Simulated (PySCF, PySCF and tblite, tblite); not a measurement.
**C₅H₄O₂: conformers and averaged spectra**

Aim: find the conformers of C₅H₄O₂ (`O=Cc1ccoc1`), weigh them, and average their properties.

Computed with tblite 0.8.0 (tight binding) and PySCF 2.14.0 (DFT, with response routines of our own); each step states its level. Atoms count from 0 throughout.

### Step 1. The starting structure

11 atoms, charge 0, multiplicity 1; geometry from: MMFF94s geometry.

Bonds of the start (Å): C1–C2 1.43, C1–H7 1.10, C2–C3 1.43, C2–C6 1.39, C3–C4 1.37, C3–H8 1.09, C4–H9 1.08, C4–O5 1.35, C6–H10 1.08, O0–C1 1.23, O5–C6 1.36.

### Step 2. GFN2-xTB relaxation, conformer 1

What the job is given:

```
{"job": {"xc": "GFN2-xTB", "basis": "xTB", "kind": "relax"}, "charge": 0, "multiplicity": 1}
O      2.628500     0.605100     0.738500
C      1.843300    -0.235600     0.294200
C      0.448400    -0.012700     0.089900
C     -0.549900    -0.896700    -0.417600
C     -1.733700    -0.204500    -0.419500
O     -1.544800     1.062200     0.021200
C     -0.222000     1.178100     0.329800
H      2.211500    -1.247600     0.053800
H     -0.414600    -1.936000    -0.714800
H     -2.750100    -0.446900    -0.711700
H      0.088800     2.137100     0.710000
```

The run is started by

```bash
> OMP_NUM_THREADS=1 python ens_run.py task.json out
```

This one command runs the whole study; its stages follow in the order run.

Standard output:

```text
step      E/eV     max force
  0    -566.90310    2.304
  1    -566.95003    2.528
  2    -566.98729    0.434
  3    -566.99138    0.182
  4    -566.99374    0.127
  5    -566.99548    0.118
  6    -566.99625    0.097
  7    -566.99715    0.079
  8    -566.99797    0.105
  9    -566.99850    0.065
 10    -566.99870    0.043
 11    -566.99879    0.034
 12    -566.99879    0.034
 13    -566.99885    0.039
 14    -566.99908    0.043
 15    -566.99923    0.059
 16    -566.99945    0.047
 17    -566.99966    0.044
 18    -566.99983    0.045
 19    -566.99993    0.039
 20    -567.00000    0.027
 21    -567.00008    0.033
 22    -567.00019    0.032
 23    -567.00026    0.022
 24    -567.00030    0.011
 25    -567.00031    0.007
 26    -567.00031    0.006
 27    -567.00031    0.005
 28    -567.00031    0.002
```

The energy fell by 0.097 eV, and the atoms moved 0.03 Å (root mean square).

**GFN2-xTB relaxation, conformer 2**

What the job is given:

```
{"job": {"xc": "GFN2-xTB", "basis": "xTB", "kind": "relax"}, "charge": 0, "multiplicity": 1}
O      2.537000     1.023300    -0.130200
C      1.875100    -0.009500    -0.184400
C      0.451500    -0.064100    -0.044800
C     -0.471400     1.021000     0.134400
C     -1.725300     0.450500     0.208300
O     -1.650500    -0.896500     0.055700
C     -0.329700    -1.198300    -0.096000
H      2.387400    -0.981700    -0.313700
H     -0.227600     2.062300     0.228000
H     -2.724500     0.851100     0.336300
H     -0.116500    -2.255400    -0.219400
```

Standard output:

```text
step      E/eV     max force
  0    -566.88512    2.143
  1    -566.92956    2.281
  2    -566.96415    0.436
  3    -566.96832    0.235
  4    -566.97113    0.148
  5    -566.97273    0.101
  6    -566.97332    0.075
  7    -566.97401    0.064
  8    -566.97446    0.060
  9    -566.97468    0.032
 10    -566.97468    0.032
 11    -566.97472    0.037
 12    -566.97476    0.015
 13    -566.97477    0.016
 14    -566.97479    0.014
 15    -566.97480    0.010
 16    -566.97480    0.006
 17    -566.97481    0.005
 18    -566.97481    0.005
 19    -566.97481    0.004
 20    -566.97481    0.005
 21    -566.97482    0.008
 22    -566.97482    0.008
 23    -566.97482    0.007
 24    -566.97482    0.004
```

Gain 0.090 eV; displacement 0.02 Å root mean square.

### Step 3. Shieldings, conformer 1: wB97X-D/pcSseg-1 in chloroform

What the job is given:

```
{"job": {"xc": "wB97X-D", "basis": "pcSseg-1", "solvent": "chloroform", "kind": "nmr", "pop": true}, "charge": 0, "multiplicity": 1}
O      2.641879     0.569175     0.726052
C      1.846545    -0.231053     0.303127
C      0.430847     0.020594     0.093002
C     -0.549448    -0.890352    -0.404401
C     -1.718458    -0.202619    -0.422405
O     -1.537741     1.056680     0.023129
C     -0.252238     1.191161     0.331550
H      2.154664    -1.260600     0.033444
H     -0.387775    -1.906059    -0.700454
H     -2.710961    -0.479916    -0.716888
H      0.088110     2.135661     0.707881
```

Standard output:

```text
coarse grid: 10088 points
cycle   1  E = -342.9759288387  dE =  1.764e+00  |g| = 8.863e-01  |ddm| = 3.208e+00
cycle   2  E = -342.8521494965  dE =  1.238e-01  |g| = 1.268e+00  |ddm| = 1.913e+00
cycle   3  E = -343.1331184005  dE = -2.810e-01  |g| = 8.384e-02  |ddm| = 1.230e+00
cycle   4  E = -343.1343900338  dE = -1.272e-03  |g| = 5.134e-02  |ddm| = 9.751e-02
cycle   5  E = -343.1350204104  dE = -6.304e-04  |g| = 9.998e-03  |ddm| = 5.115e-02
cycle   6  E = -343.1350631201  dE = -4.271e-05  |g| = 2.884e-03  |ddm| = 2.020e-02
cycle   7  E = -343.1350683860  dE = -5.266e-06  |g| = 2.016e-03  |ddm| = 8.287e-03
final grid: 99944 points
cycle   8  E = -343.1990783944  dE = -1.118e-04  |g| = 3.646e-03  |ddm| = 4.461e-02
cycle   9  E = -343.1990804564  dE = -2.062e-06  |g| = 2.957e-03  |ddm| = 9.133e-03
cycle  10  E = -343.1990820559  dE = -1.600e-06  |g| = 8.920e-04  |ddm| = 2.118e-03
cycle  11  E = -343.1990822174  dE = -1.615e-07  |g| = 3.279e-04  |ddm| = 1.770e-03
cycle  12  E = -343.1990822475  dE = -3.014e-08  |g| = 7.931e-05  |ddm| = 3.604e-04
cycle  13  E = -343.1990822507  dE = -3.157e-09  |g| = 5.040e-05  |ddm| = 2.563e-04
cycle  14  E = -343.1990822516  dE = -8.982e-10  |g| = 1.474e-05  |ddm| = 7.999e-05
converged SCF energy = -343.1990822516

GIAO shielding tensors (ppm)
atom      isotropic    diamagn.    paramagn.     s11        s22        s33       span
  0 O     -276.283     399.973    -676.257   -846.904   -368.804    386.858   1233.761
  1 C       -8.150     242.089    -250.238    -94.622    -27.528     97.701    192.323
  2 C       53.160     263.719    -210.559    -23.981     45.280    138.182    162.163
  3 C       66.741     251.714    -184.973    -22.875     59.347    163.751    186.625
  4 C       36.258     253.414    -217.156    -42.947     46.055    105.667    148.613
  5 O       33.566     397.238    -363.672   -108.135    -65.323    274.155    382.290
  6 C       31.928     251.858    -219.930    -43.702     25.588    113.897    157.599
  7 H       21.606      27.498      -5.892     18.603     21.881     24.335      5.732
  8 H       24.565      31.916      -7.351     23.222     24.797     25.676      2.454
  9 H       24.054      29.609      -5.555     21.099     25.340     25.722      4.623
 10 H       23.309      31.027      -7.719     20.030     24.445     25.451      5.421
```

It took 18 s on 1 thread of Arm Neoverse V1, shared host; peak memory 0.74 GiB.

In short: HOMO -8.94 eV, LUMO 0.26 eV; dipole 3.80 D.

The fields below are evaluated on a grid from the run's orbitals.

Frontier orbitals at wB97X-D/pcSseg-1, with the share of their density that lies nearest to each atom:

```tsv
orbital	energy (eV)	lies on
HOMO	-8.94	C4, C6 about 28 % each; C2, C3 about 13 % each
LUMO	0.26	C1 28 %; O0 21 %; C6 21 %
```

ELF in a plane through or near 11 of the atoms.

Ten even steps from ' ' (0.00) to '@' (1.00):
```
                                                        
                                                        
                                                        
                      ::**##++                          
                    ::@@@@@@@@--                        
                    ..@@@@@@@@==  --++==::              
        ..--++**++    ++@@@@##==++%%@@%%++              
        --**%%%%%%::  ..==::%%==##==**%%--              
      ::**%%##==%%::..--##@@##==**####==                
      ==##@@##==%%==**##..==**..::**====**%%%%++        
      ::****++++::%%--%%::++%%++##--%%**@@@@@@@@        
        ..    ==##++++++++%%##++==%%++##@@@@@@@@        
            ::@@@@@@%%    ++**++++==::..**%%%%--        
          ..##@@@@@@%%    ##@@@@@@==                    
            ::%%@@@@==  ..@@@@@@@@##..                  
                ::..      ##@@@@@@++                    
                            ..::..                      
                                                        
                                                        
                                                        
```
The map spans 10.8 Å across and 9.7 Å up, centred on the molecule. Atoms in the plane (x, y in Å): O0 (-2.8, 0.5), C1 (-1.9, -0.3), C2 (-0.4, 0.0), C3 (0.6, -0.9), C4 (1.8, -0.2), O5 (1.5, 1.2), C6 (0.1, 1.3), H7 (-2.1, -1.4), H8 (0.6, -2.0), H9 (2.8, -0.4), H10 (-0.3, 2.2).

On the surface of density 0.002 e/bohr³ the electrostatic potential runs from -1.95 V near O0 to 1.58 V near H9.

### Step 4. Single-point energy, conformer 1: PBE0/def2-TZVP in chloroform

The job, as its differences from that of step 3:

```diff
@@ -1,2 +1,2 @@
-{"job": {"xc": "wB97X-D", "basis": "pcSseg-1", "solvent": "chloroform", "kind": "nmr", "pop": true}, "charge": 0, "multiplicity": 1}
+{"job": {"xc": "PBE0", "basis": "def2-TZVP", "solvent": "chloroform", "kind": "sp"}, "charge": 0, "multiplicity": 1}
 O      2.641879     0.569175     0.726052
```

Standard output:

```text
coarse grid: 10088 points
cycle   1  E = -342.9814420084  dE =  1.506e+00  |g| = 8.171e-01  |ddm| = 2.858e+00
cycle   2  E = -342.6391722413  dE =  3.423e-01  |g| = 1.562e+00  |ddm| = 4.531e+00
cycle   3  E = -343.1054132592  dE = -4.662e-01  |g| = 1.557e-01  |ddm| = 3.791e+00
cycle   4  E = -343.1094385385  dE = -4.025e-03  |g| = 8.068e-02  |ddm| = 1.493e-01
cycle   5  E = -343.1107719886  dE = -1.333e-03  |g| = 1.579e-02  |ddm| = 6.441e-02
cycle   6  E = -343.1108244855  dE = -5.250e-05  |g| = 5.379e-03  |ddm| = 1.321e-02
cycle   7  E = -343.1108302941  dE = -5.809e-06  |g| = 2.160e-03  |ddm| = 4.962e-03
final grid: 99944 points
cycle   8  E = -343.0992530739  dE = -3.772e-05  |g| = 1.198e-02  |ddm| = 8.003e-02
cycle   9  E = -343.0991921585  dE =  6.092e-05  |g| = 2.180e-02  |ddm| = 3.060e-02
cycle  10  E = -343.0992788613  dE = -8.670e-05  |g| = 1.960e-03  |ddm| = 2.346e-02
cycle  11  E = -343.0992796098  dE = -7.485e-07  |g| = 3.956e-04  |ddm| = 1.783e-03
cycle  12  E = -343.0992796391  dE = -2.934e-08  |g| = 1.399e-04  |ddm| = 3.311e-04
cycle  13  E = -343.0992796436  dE = -4.494e-09  |g| = 2.752e-05  |ddm| = 1.244e-04
cycle  14  E = -343.0992796438  dE = -1.523e-10  |g| = 1.224e-05  |ddm| = 3.175e-05
converged SCF energy = -343.0992796438
```

Wall time 12 s (1 thread of Arm Neoverse V1, shared host); peak memory 0.8 GiB.

Key values: HOMO -7.06 eV, LUMO -1.57 eV; dipole 3.88 D.

### Step 5. Shieldings, conformer 2: wB97X-D/pcSseg-1 in chloroform

What the job is given:

```
{"job": {"xc": "wB97X-D", "basis": "pcSseg-1", "solvent": "chloroform", "kind": "nmr", "pop": false}, "charge": 0, "multiplicity": 1}
O      2.530328     1.018140    -0.133572
C      1.877630     0.007403    -0.173957
C      0.431510    -0.069728    -0.049212
C     -0.484180     1.009917     0.144134
C     -1.715048     0.444635     0.200337
O     -1.632967    -0.894411     0.057416
C     -0.347568    -1.202007    -0.091873
H      2.355965    -0.982973    -0.315979
H     -0.225752     2.044687     0.224637
H     -2.693066     0.862757     0.332668
H     -0.091428    -2.235749    -0.220564
```

Standard output:

```text
coarse grid: 10088 points
cycle   1  E = -342.9772054188  dE =  1.761e+00  |g| = 8.894e-01  |ddm| = 3.211e+00
cycle   2  E = -342.8475866640  dE =  1.296e-01  |g| = 1.280e+00  |ddm| = 1.984e+00
cycle   3  E = -343.1363716908  dE = -2.888e-01  |g| = 8.096e-02  |ddm| = 1.279e+00
cycle   4  E = -343.1375390991  dE = -1.167e-03  |g| = 5.205e-02  |ddm| = 9.421e-02
cycle   5  E = -343.1381494677  dE = -6.104e-04  |g| = 1.048e-02  |ddm| = 4.868e-02
cycle   6  E = -343.1381936543  dE = -4.419e-05  |g| = 3.525e-03  |ddm| = 2.102e-02
cycle   7  E = -343.1381995009  dE = -5.847e-06  |g| = 2.211e-03  |ddm| = 8.065e-03
final grid: 99944 points
cycle   8  E = -343.2003779801  dE = -1.142e-04  |g| = 4.125e-03  |ddm| = 4.358e-02
cycle   9  E = -343.2003794304  dE = -1.450e-06  |g| = 3.893e-03  |ddm| = 9.868e-03
cycle  10  E = -343.2003823231  dE = -2.893e-06  |g| = 8.316e-04  |ddm| = 2.773e-03
cycle  11  E = -343.2003824818  dE = -1.588e-07  |g| = 3.176e-04  |ddm| = 1.821e-03
cycle  12  E = -343.2003825114  dE = -2.962e-08  |g| = 7.958e-05  |ddm| = 4.192e-04
cycle  13  E = -343.2003825152  dE = -3.790e-09  |g| = 4.619e-05  |ddm| = 2.831e-04
cycle  14  E = -343.2003825161  dE = -8.212e-10  |g| = 1.715e-05  |ddm| = 7.886e-05
converged SCF energy = -343.2003825161

GIAO shielding tensors (ppm)
atom      isotropic    diamagn.    paramagn.     s11        s22        s33       span
  0 O     -273.350     400.542    -673.891   -852.830   -362.181    394.961   1247.791
  1 C       -5.781     241.829    -247.610    -91.513    -28.426    102.595    194.107
  2 C       50.929     263.628    -212.699     -9.483     25.196    137.073    146.557
  3 C       70.706     250.842    -180.136    -24.131     67.060    169.187    193.318
  4 C       35.651     253.708    -218.057    -44.609     47.125    104.437    149.046
  5 O       32.607     397.164    -364.557   -115.275    -54.981    268.078    383.354
  6 C       25.619     252.272    -226.653    -54.571     19.828    111.599    166.171
  7 H       21.588      27.198      -5.610     18.593     21.655     24.516      5.923
  8 H       24.463      32.144      -7.681     22.028     24.926     26.437      4.409
  9 H       24.015      29.640      -5.625     20.923     25.322     25.801      4.879
 10 H       23.522      30.891      -7.369     21.193     24.271     25.102      3.910
```

It took 13 s on 1 thread of Arm Neoverse V1, shared host; peak memory 0.79 GiB.

Key values: HOMO -9.02 eV, LUMO 0.35 eV; dipole 3.57 D.

### Step 6. Single-point energy, conformer 2: PBE0/def2-TZVP in chloroform

The job, as its differences from that of step 5:

```diff
@@ -1,2 +1,2 @@
-{"job": {"xc": "wB97X-D", "basis": "pcSseg-1", "solvent": "chloroform", "kind": "nmr", "pop": false}, "charge": 0, "multiplicity": 1}
+{"job": {"xc": "PBE0", "basis": "def2-TZVP", "solvent": "chloroform", "kind": "sp"}, "charge": 0, "multiplicity": 1}
 O      2.530328     1.018140    -0.133572
```

Standard output:

```text
coarse grid: 10088 points
cycle   1  E = -342.9819886513  dE =  1.504e+00  |g| = 8.198e-01  |ddm| = 2.876e+00
cycle   2  E = -342.6251468167  dE =  3.568e-01  |g| = 1.581e+00  |ddm| = 4.862e+00
cycle   3  E = -343.1077539245  dE = -4.826e-01  |g| = 1.527e-01  |ddm| = 4.095e+00
cycle   4  E = -343.1115394804  dE = -3.786e-03  |g| = 8.171e-02  |ddm| = 1.497e-01
cycle   5  E = -343.1128222771  dE = -1.283e-03  |g| = 1.555e-02  |ddm| = 6.362e-02
cycle   6  E = -343.1128715370  dE = -4.926e-05  |g| = 4.677e-03  |ddm| = 1.265e-02
cycle   7  E = -343.1128760066  dE = -4.470e-06  |g| = 1.340e-03  |ddm| = 5.224e-03
final grid: 99944 points
cycle   8  E = -343.1011229051  dE = -3.581e-05  |g| = 1.370e-02  |ddm| = 8.167e-02
cycle   9  E = -343.1010429071  dE =  8.000e-05  |g| = 2.502e-02  |ddm| = 3.302e-02
cycle  10  E = -343.1011561762  dE = -1.133e-04  |g| = 2.074e-03  |ddm| = 2.530e-02
cycle  11  E = -343.1011570119  dE = -8.357e-07  |g| = 4.355e-04  |ddm| = 1.996e-03
cycle  12  E = -343.1011570414  dE = -2.954e-08  |g| = 1.696e-04  |ddm| = 3.198e-04
cycle  13  E = -343.1011570468  dE = -5.341e-09  |g| = 4.731e-05  |ddm| = 1.202e-04
cycle  14  E = -343.1011570472  dE = -4.228e-10  |g| = 1.635e-05  |ddm| = 8.563e-05
converged SCF energy = -343.1011570472
```

Run time: 12 s. Hardware: 1 thread of Arm Neoverse V1, shared host; peak memory 0.81 GiB.

In short: HOMO -7.15 eV, LUMO -1.44 eV; dipole 3.71 D.

### Step 7. Couplings, conformer 1: B3LYP/6-31G*+pcJ-1

What the job is given:

```
{"job": {"xc": "B3LYP", "basis": {"default": "6-31G*", "H": "pcJ-1"}, "nuclei": ["H", "F", "P", "Si", "B"], "kind": "j"}, "charge": 0, "multiplicity": 1}
O      2.641879     0.569175     0.726052
C      1.846545    -0.231053     0.303127
C      0.430847     0.020594     0.093002
C     -0.549448    -0.890352    -0.404401
C     -1.718458    -0.202619    -0.422405
O     -1.537741     1.056680     0.023129
C     -0.252238     1.191161     0.331550
H      2.154664    -1.260600     0.033444
H     -0.387775    -1.906059    -0.700454
H     -2.710961    -0.479916    -0.716888
H      0.088110     2.135661     0.707881
```

Standard output:

```text
coarse grid: 10088 points
cycle   1  E = -343.2392747201  dE =  1.499e+00  |g| = 8.793e-01  |ddm| = 3.516e+00
cycle   2  E = -342.6376189205  dE =  6.017e-01  |g| = 1.894e+00  |ddm| = 2.959e+00
cycle   3  E = -343.3909324206  dE = -7.533e-01  |g| = 2.171e-01  |ddm| = 2.379e+00
cycle   4  E = -343.3991483376  dE = -8.216e-03  |g| = 1.168e-01  |ddm| = 3.009e-01
cycle   5  E = -343.4019959549  dE = -2.848e-03  |g| = 2.842e-02  |ddm| = 1.072e-01
cycle   6  E = -343.4021826865  dE = -1.867e-04  |g| = 1.083e-02  |ddm| = 3.246e-02
cycle   7  E = -343.4022056608  dE = -2.297e-05  |g| = 4.634e-03  |ddm| = 1.208e-02
cycle   8  E = -343.4022102007  dE = -4.540e-06  |g| = 1.052e-03  |ddm| = 4.044e-03
final grid: 99944 points
cycle   9  E = -343.3429232997  dE = -2.169e-05  |g| = 5.784e-03  |ddm| = 2.004e-02
cycle  10  E = -343.3429115922  dE =  1.171e-05  |g| = 9.503e-03  |ddm| = 1.354e-02
cycle  11  E = -343.3429307652  dE = -1.917e-05  |g| = 2.189e-03  |ddm| = 9.642e-03
cycle  12  E = -343.3429317246  dE = -9.594e-07  |g| = 2.485e-04  |ddm| = 1.948e-03
cycle  13  E = -343.3429317364  dE = -1.181e-08  |g| = 1.138e-04  |ddm| = 3.048e-04
cycle  14  E = -343.3429317393  dE = -2.912e-09  |g| = 4.466e-05  |ddm| = 1.406e-04
cycle  15  E = -343.3429317397  dE = -4.799e-10  |g| = 1.344e-05  |ddm| = 5.026e-05
converged SCF energy = -343.3429317397

Indirect spin-spin couplings (Hz)
  i      j    bonds     total        FC       PSO       DSO        SD
  7 H    8 H    4      0.412    -0.014    -0.680     1.105         -
  7 H    9 H    5     -0.421    -0.062     0.791    -1.150         -
  7 H   10 H    4     -0.998    -0.393     1.197    -1.802         -
  8 H    9 H    3      2.097     2.616     0.724    -1.243         -
  9 H   10 H    4      1.039     1.882     1.626    -2.469         -
```

Wall time 8 s (1 thread of Arm Neoverse V1, shared host); peak memory 0.73 GiB.

This run: HOMO -6.70 eV, LUMO -1.38 eV; dipole 3.04 D.

### Step 8. Couplings, conformer 2: B3LYP/6-31G*+pcJ-1

What the job is given:

```
{"job": {"xc": "B3LYP", "basis": {"default": "6-31G*", "H": "pcJ-1"}, "nuclei": ["H", "F", "P", "Si", "B"], "kind": "j"}, "charge": 0, "multiplicity": 1}
O      2.530328     1.018140    -0.133572
C      1.877630     0.007403    -0.173957
C      0.431510    -0.069728    -0.049212
C     -0.484180     1.009917     0.144134
C     -1.715048     0.444635     0.200337
O     -1.632967    -0.894411     0.057416
C     -0.347568    -1.202007    -0.091873
H      2.355965    -0.982973    -0.315979
H     -0.225752     2.044687     0.224637
H     -2.693066     0.862757     0.332668
H     -0.091428    -2.235749    -0.220564
```

Standard output:

```text
coarse grid: 10088 points
cycle   1  E = -343.2357732092  dE =  1.501e+00  |g| = 8.893e-01  |ddm| = 3.516e+00
cycle   2  E = -342.5447678922  dE =  6.910e-01  |g| = 1.989e+00  |ddm| = 3.232e+00
cycle   3  E = -343.3932343144  dE = -8.485e-01  |g| = 2.147e-01  |ddm| = 2.656e+00
cycle   4  E = -343.4005852443  dE = -7.351e-03  |g| = 1.297e-01  |ddm| = 2.903e-01
cycle   5  E = -343.4037437762  dE = -3.159e-03  |g| = 2.810e-02  |ddm| = 9.917e-02
cycle   6  E = -343.4038944172  dE = -1.506e-04  |g| = 1.024e-02  |ddm| = 2.811e-02
cycle   7  E = -343.4039153054  dE = -2.089e-05  |g| = 4.207e-03  |ddm| = 1.207e-02
cycle   8  E = -343.4039191458  dE = -3.840e-06  |g| = 1.265e-03  |ddm| = 4.111e-03
final grid: 99944 points
cycle   9  E = -343.3439505229  dE = -2.300e-05  |g| = 6.189e-03  |ddm| = 2.543e-02
cycle  10  E = -343.3439337921  dE =  1.673e-05  |g| = 1.091e-02  |ddm| = 1.504e-02
cycle  11  E = -343.3439590380  dE = -2.525e-05  |g| = 2.203e-03  |ddm| = 1.098e-02
cycle  12  E = -343.3439600383  dE = -1.000e-06  |g| = 2.609e-04  |ddm| = 2.018e-03
cycle  13  E = -343.3439600510  dE = -1.273e-08  |g| = 1.087e-04  |ddm| = 2.862e-04
cycle  14  E = -343.3439600533  dE = -2.323e-09  |g| = 3.489e-05  |ddm| = 1.000e-04
cycle  15  E = -343.3439600536  dE = -2.453e-10  |g| = 1.022e-05  |ddm| = 3.663e-05
converged SCF energy = -343.3439600536

Indirect spin-spin couplings (Hz)
  i      j    bonds     total        FC       PSO       DSO        SD
  7 H    8 H    4     -1.082    -0.486     1.170    -1.766         -
  7 H    9 H    5      0.398     0.902     0.981    -1.486         -
  7 H   10 H    4      0.369    -0.005    -0.650     1.024         -
  8 H    9 H    3      2.077     2.589     0.735    -1.246         -
  9 H   10 H    4      0.841     1.693     1.629    -2.481         -
```

Wall time 8 s (1 thread of Arm Neoverse V1, shared host); peak memory 0.73 GiB.

Key values: HOMO -6.79 eV, LUMO -1.32 eV; dipole 2.79 D.

[end of part 1 of 2]
